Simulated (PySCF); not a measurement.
**GaF (SMILES [F][Ga]) at PBE/def2-TZVPPD**

Aim: the vertical ionisation energy of GaF at PBE/def2-TZVPPD, from 2 runs. 

The calculation is run with PySCF 2.14.0.

1 further run of the same task is left out (set aside as unsound or not needed).

## (1) The system as given

GaF: 2 atoms, total charge 0, spin state singlet. As SMILES, `[F][Ga]`. The shape comes from GFN2-xTB, which is rough for such elements, and wasn't checked as a minimum.

Bond lengths: F1–Ga2 1.799 Å.

## (2) A single-point energy at PBE/def2-TZVPPD

Input file job.py:

```python
# FGa
from pyscf import gto, dft

mol = gto.M(
    atom=[
    ('F', (0.000000, 0.000000, 0.000000)),
    ('Ga', (0.000000, 0.000000, 1.799150)),
],
    max_memory=1860,
    basis='def2-tzvppd',
    verbose=3,
)

mf = dft.RKS(mol)
mf.xc = 'pbe'
mf.grids.level = 5
mf.conv_tol = 1e-10
mf.kernel()
if not mf.converged:
    mf = mf.newton().run(mf.mo_coeff, mf.mo_occ)

energy = mf.e_tot
print('E(%s) = %.9f' % ('PBE', energy))
```

Started as:

```console
$ OMP_NUM_THREADS=1 python job.py
```

The log of the run:

```text
converged SCF energy = -2024.41780258383
E(PBE) = -2024.417802584
```

Wall time 6.6 s (1 thread of Arm Neoverse V2, shared host); peak memory 0.44 GiB.

## (3) The doublet cation

Input file start.xyz:

```xyz
2
FGa
F      0.000000     0.000000     0.000000
Ga     0.000000     0.000000     1.799150
```

Input file job.py:

```python
from pyscf import gto, dft

system = gto.M(
    atom='start.xyz',
    basis='def2-tzvppd',
    max_memory=1860,
    charge=1,
    spin=1,
    verbose=3,
)

mf = dft.UKS(system)
mf.xc = 'pbe'
mf.grids.level = 5
mf.conv_tol = 1e-10
mf.kernel()
if not mf.converged:
    mf = mf.newton().run(mf.mo_coeff, mf.mo_occ)

e_tot = mf.e_tot
print(f'total energy: {e_tot:.8f} hartree')
```

Started as:

```console
$ OMP_NUM_THREADS=1 python job.py
```

The log of the run:

```text
converged SCF energy = -2024.0329769284  <S^2> = 0.75235098  2S+1 = 2.0023496
total energy: -2024.03297693 hartree
```

Wall time 12 s (1 thread of Arm Neoverse V2, shared host); peak memory 0.45 GiB.

## (4) Results

Level: PBE/def2-TZVPPD.

```
                                          quantity           value
                         singlet GaF: total energy  -2024.41780 Eh
                        singlet GaF: dipole moment          2.28 D
                          singlet GaF: HOMO energy        -6.82 eV
                          singlet GaF: LUMO energy        -2.18 eV
                        singlet GaF: HOMO–LUMO gap         4.64 eV
                      doublet cation: total energy  -2024.03298 Eh
doublet cation: HOMO energy (highest over α and β)       -15.53 eV
 doublet cation: LUMO energy (lowest over α and β)       -14.21 eV
                              doublet cation: ⟨S²⟩           0.752
vertical ionisation energy (to the doublet cation)       10.472 eV
```

The vertical ionisation energy comes to 10.47 eV (241 kcal/mol). The negative HOMO energy of the first species, 6.82 eV, lies 3.65 eV below that difference.
